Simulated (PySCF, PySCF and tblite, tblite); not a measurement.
# C₃H₈BClO₂: a path driven as rotation about a bond, and NMR exchange, part 2 of 2

PySCF and tblite. Atoms count from 0. The steps go on from the part before.

### 9 Shieldings, end: CAM-B3LYP/pcSseg-1

What the job is given:

```
{"job": {"kind": "nmr", "xc": "CAM-B3LYP", "basis": "pcSseg-1", "pop": false}, "charge": 0, "multiplicity": 1}
C     -2.269580     0.121954     0.429726
C     -0.895127     0.264621    -0.210676
C      0.043524    -0.855269     0.231468
O      1.304166    -0.759659    -0.420943
B      2.290663     0.037043    -0.008913
O      2.219369     0.812643     1.091322
Cl     3.744514     0.011650    -0.990794
H     -2.920678     0.929205     0.105415
H     -2.190845     0.156625     1.513575
H     -2.727007    -0.823496     0.148181
H     -0.448004     1.220246     0.069328
H     -0.983685     0.238657    -1.298158
H      0.188668    -0.816866     1.315787
H     -0.362535    -1.831263    -0.048882
H      2.992374     1.331466     1.313760
```

What it wrote:

```text
coarse grid: 13104 points
cycle   1  E = -754.4176945225  dE =  1.019e+00  |g| = 8.599e-01  |ddm| = 3.202e+00
cycle   2  E = -754.3849122366  dE =  3.278e-02  |g| = 1.014e+00  |ddm| = 9.915e-01
cycle   3  E = -754.5527049728  dE = -1.678e-01  |g| = 6.920e-02  |ddm| = 5.334e-01
cycle   4  E = -754.5535208553  dE = -8.159e-04  |g| = 3.351e-02  |ddm| = 7.241e-02
cycle   5  E = -754.5537380441  dE = -2.172e-04  |g| = 8.253e-03  |ddm| = 2.774e-02
cycle   6  E = -754.5537487174  dE = -1.067e-05  |g| = 3.877e-03  |ddm| = 6.900e-03
cycle   7  E = -754.5537511356  dE = -2.418e-06  |g| = 5.471e-04  |ddm| = 2.350e-03
final grid: 121976 points
cycle   8  E = -754.6221819149  dE = -3.813e-05  |g| = 4.158e-03  |ddm| = 1.460e-02
cycle   9  E = -754.6221825830  dE = -6.681e-07  |g| = 3.950e-03  |ddm| = 5.708e-03
cycle  10  E = -754.6221860714  dE = -3.488e-06  |g| = 4.542e-04  |ddm| = 2.671e-03
cycle  11  E = -754.6221860964  dE = -2.502e-08  |g| = 2.718e-04  |ddm| = 4.046e-04
cycle  12  E = -754.6221861092  dE = -1.274e-08  |g| = 2.040e-05  |ddm| = 1.573e-04
cycle  13  E = -754.6221861093  dE = -1.187e-10  |g| = 9.515e-06  |ddm| = 3.004e-05
converged SCF energy = -754.6221861093

GIAO shielding tensors (ppm)
atom      isotropic    diamagn.    paramagn.     s11        s22        s33       span
  0 C      173.965     245.038     -71.073    166.547    168.105    187.243     20.696
  1 C      155.810     248.577     -92.766    135.858    160.594    170.980     35.122
  2 C      112.639     244.859    -132.220     74.602    103.389    159.926     85.324
  3 O      208.803     395.277    -186.474    107.014    209.409    309.988    202.974
  4 B       75.578     194.566    -118.988     63.853     80.021     82.860     19.007
  5 O      214.372     389.096    -174.723    121.933    255.509    265.674    143.740
  6 Cl     879.867    1148.050    -268.182    742.787    853.490   1043.325    300.538
  7 H       30.537      28.102       2.435     26.031     27.831     37.750     11.719
  8 H       30.973      29.488       1.485     26.412     29.477     37.028     10.616
  9 H       30.984      28.939       2.046     26.578     28.971     37.403     10.825
 10 H       29.974      32.845      -2.871     25.144     30.804     33.974      8.830
 11 H       30.057      31.801      -1.743     25.529     30.185     34.458      8.929
 12 H       27.545      31.651      -4.106     23.175     28.348     31.113      7.938
 13 H       27.870      30.378      -2.508     22.764     28.847     31.998      9.234
 14 H       27.468      29.473      -2.005     21.156     24.435     36.811     15.655
```

Wall time 20 s (1 thread of AMD EPYC 7B13, shared host); peak memory 0.88 GiB.

In short: HOMO -9.97 eV, LUMO 1.94 eV; dipole 2.39 D.

### 10 Kinetics and line shapes

What the job is given:

```
{"job": {"smiles": "CCCOB(O)Cl", "charge": 0, "mult": 1, "motion": "rotation", "what": "boronate", "atoms": [4, 3], "drives": [{"terms": [["t", [5, 4, 3, 2], 0.5], ["t", [6, 4, 3, 2], 0.5]], "by": 180, "n": 12}], "study": "path", "level": {"kind": "nmr", "xc": "CAM-B3LYP", "basis": "pcSseg-1"}, "fields": [250, 300, 900], "first": 5, "seed": 298, "kind": "path"}, "charge": 0, "multiplicity": 1}
C     -2.325268    -0.120191    -0.156152
C     -0.905539     0.430888    -0.147152
C     -0.093633    -0.147319     1.010600
O      1.203803     0.424019     1.064121
B      2.267853     0.014255     0.385263
O      3.419083     0.686756     0.508219
Cl     2.204551    -1.426081    -0.669860
H     -2.886046     0.300093    -0.986604
H     -2.839021     0.130181     0.769031
H     -2.313657    -1.202410    -0.261488
H     -0.923384     1.517961    -0.052250
H     -0.403298     0.182354    -1.084244
H     -0.565934     0.093745     1.967367
H     -0.021265    -1.236324     0.908540
H      4.177341     0.360062     0.023474
```

What it wrote:

```text
stationary points (kcal/mol above the start)
  n  kind          group   xTB      DFT    lowest mode
  0  minimum      C1       0.00     0.00      42.0
  1  saddle       C1       8.29     8.69    -123.8
  2  minimum      C1      -0.64    -0.22      33.9

GFN2-xTB energies: T/K, barrier G, reaction G (kcal/mol), k forward, k back (1/s)
 150.00     7.72    -0.65       17.8       2.03
 200.00     7.76    -0.66   1.39e+04   2.62e+03
 250.00     7.81    -0.68   7.75e+05   1.98e+05
 298.15     7.87    -0.69   1.05e+07    3.3e+06
 350.00     7.95    -0.70   7.92e+07   2.91e+07
 400.00     8.04    -0.70   3.39e+08    1.4e+08
 500.00     8.23    -0.71   2.63e+09   1.29e+09

CAM-B3LYP/pcSseg-1 + D3(BJ) energies: T/K, barrier G, reaction G (kcal/mol), k forward, k back (1/s)
 150.00     8.12    -0.23       4.64       2.15
 200.00     8.16    -0.25   5.07e+03   2.73e+03
 250.00     8.21    -0.26   3.46e+05   2.05e+05
 298.15     8.27    -0.27   5.36e+06    3.4e+06
 350.00     8.35    -0.28   4.45e+07   2.99e+07
 400.00     8.44    -0.28   2.05e+08   1.44e+08
 500.00     8.63    -0.29   1.76e+09   1.31e+09
```

Barriers by level (kcal/mol; entropies in cal/(mol K)). Zero-point and thermal terms come from xTB in every row. ΔG‡ leaves symmetry out; the rate counts one path; effective ΔG‡, where given, is the barrier that would give that rate by Eyring's equation alone:

```csv
level,ΔE‡,with zero-point,ΔH‡,ΔS‡,ΔG‡ (298 K),ΔE of reaction,k at 298 K (1/s),effective ΔG‡
GFN2-xTB,8.29,7.67,7.36,-1.7,7.87,-0.64,1e+07,7.87
CAM-B3LYP/pcSseg-1 + D3(BJ),8.69,8.07,7.76,-1.7,8.27,-0.22,5.4e+06,8.27
```

Sites that the driver pairs across this motion, and where their lines would merge (no couplings; faster rotations or exchange between molecules can average them sooner):

```csv
nucleus,sites: shielding (ppm),proton frequency (MHz),spread (Hz),coalescence (K),lines at 298 K
17O,O3: 201.6; O3 (end): 208.8,900,885,190,–
17O,O5: 207.2; O5 (end): 214.4,900,881,190,–
11B,B4: 77.0; B4 (end): 75.6,900,423,184,–
13C,C2: 111.1; C2 (end): 112.6,900,339,183,–
1H,H13: 27.61; H13 (end): 27.87,900,234,180,–
1H,H12: 27.78; H12 (end): 27.55,900,210,179,–
1H,H10: 30.08; H10 (end): 29.97,900,91,173,–
1H,H14: 27.52; H14 (end): 27.47,900,47,168,–
```

Rows that set an atom against itself at the end compare its shielding in the two forms.

Lines of quadrupolar nuclei are broad, so their coalescence could hardly be seen.

### 11 Nudged elastic band, band settings drawn wide

What the job is given:

```
{"job": {"images": 5, "spring": 1.0, "start": "idpp", "climb": true, "fmax": 0.03, "method": "GFN1-xTB", "steps": 200, "xc": "GFN1-xTB", "basis": "xTB", "kind": "neb"}, "charge": 0, "multiplicity": 1}
C     -2.325268    -0.120191    -0.156152
C     -0.905539     0.430888    -0.147152
C     -0.093633    -0.147319     1.010600
O      1.203803     0.424019     1.064121
B      2.267853     0.014255     0.385263
O      3.419083     0.686756     0.508219
Cl     2.204551    -1.426081    -0.669860
H     -2.886046     0.300093    -0.986604
H     -2.839021     0.130181     0.769031
H     -2.313657    -1.202410    -0.261488
H     -0.923384     1.517961    -0.052250
H     -0.403298     0.182354    -1.084244
H     -0.565934     0.093745     1.967367
H     -0.021265    -1.236324     0.908540
H      4.177341     0.360062     0.023474
```

What it wrote:

```text
image   E - E0 / eV
  0       0.0000
  1       0.0491
  2       0.3603
  3       0.0697
  4       0.0236
```

The highest point is number 2, 8.3 kcal/mol above the first.

### 12 What came out

This closing draws on all 2 parts.

| quantity | value |
| --- | --- |
| barrier (CAM-B3LYP/pcSseg-1 + D3(BJ)) | ΔE‡ 8.7, ΔG‡(298 K) 8.3 kcal/mol |
| barrier (GFN2-xTB) | ΔE‡ 8.3 kcal/mol |
| rate at 298 K | 5.4e+06 s⁻¹ |
| end of the path | -0.2 kcal/mol from the start |

In words: The barrier is 8.7 kcal/mol at the DFT level (xTB: 8.3); with thermal terms and the count of paths the DFT value gives a rate of 5.4e+06 s⁻¹ at 298 K. An error of 1.4 kcal/mol changes that rate tenfold. It was not proven that each saddle links the two ends.
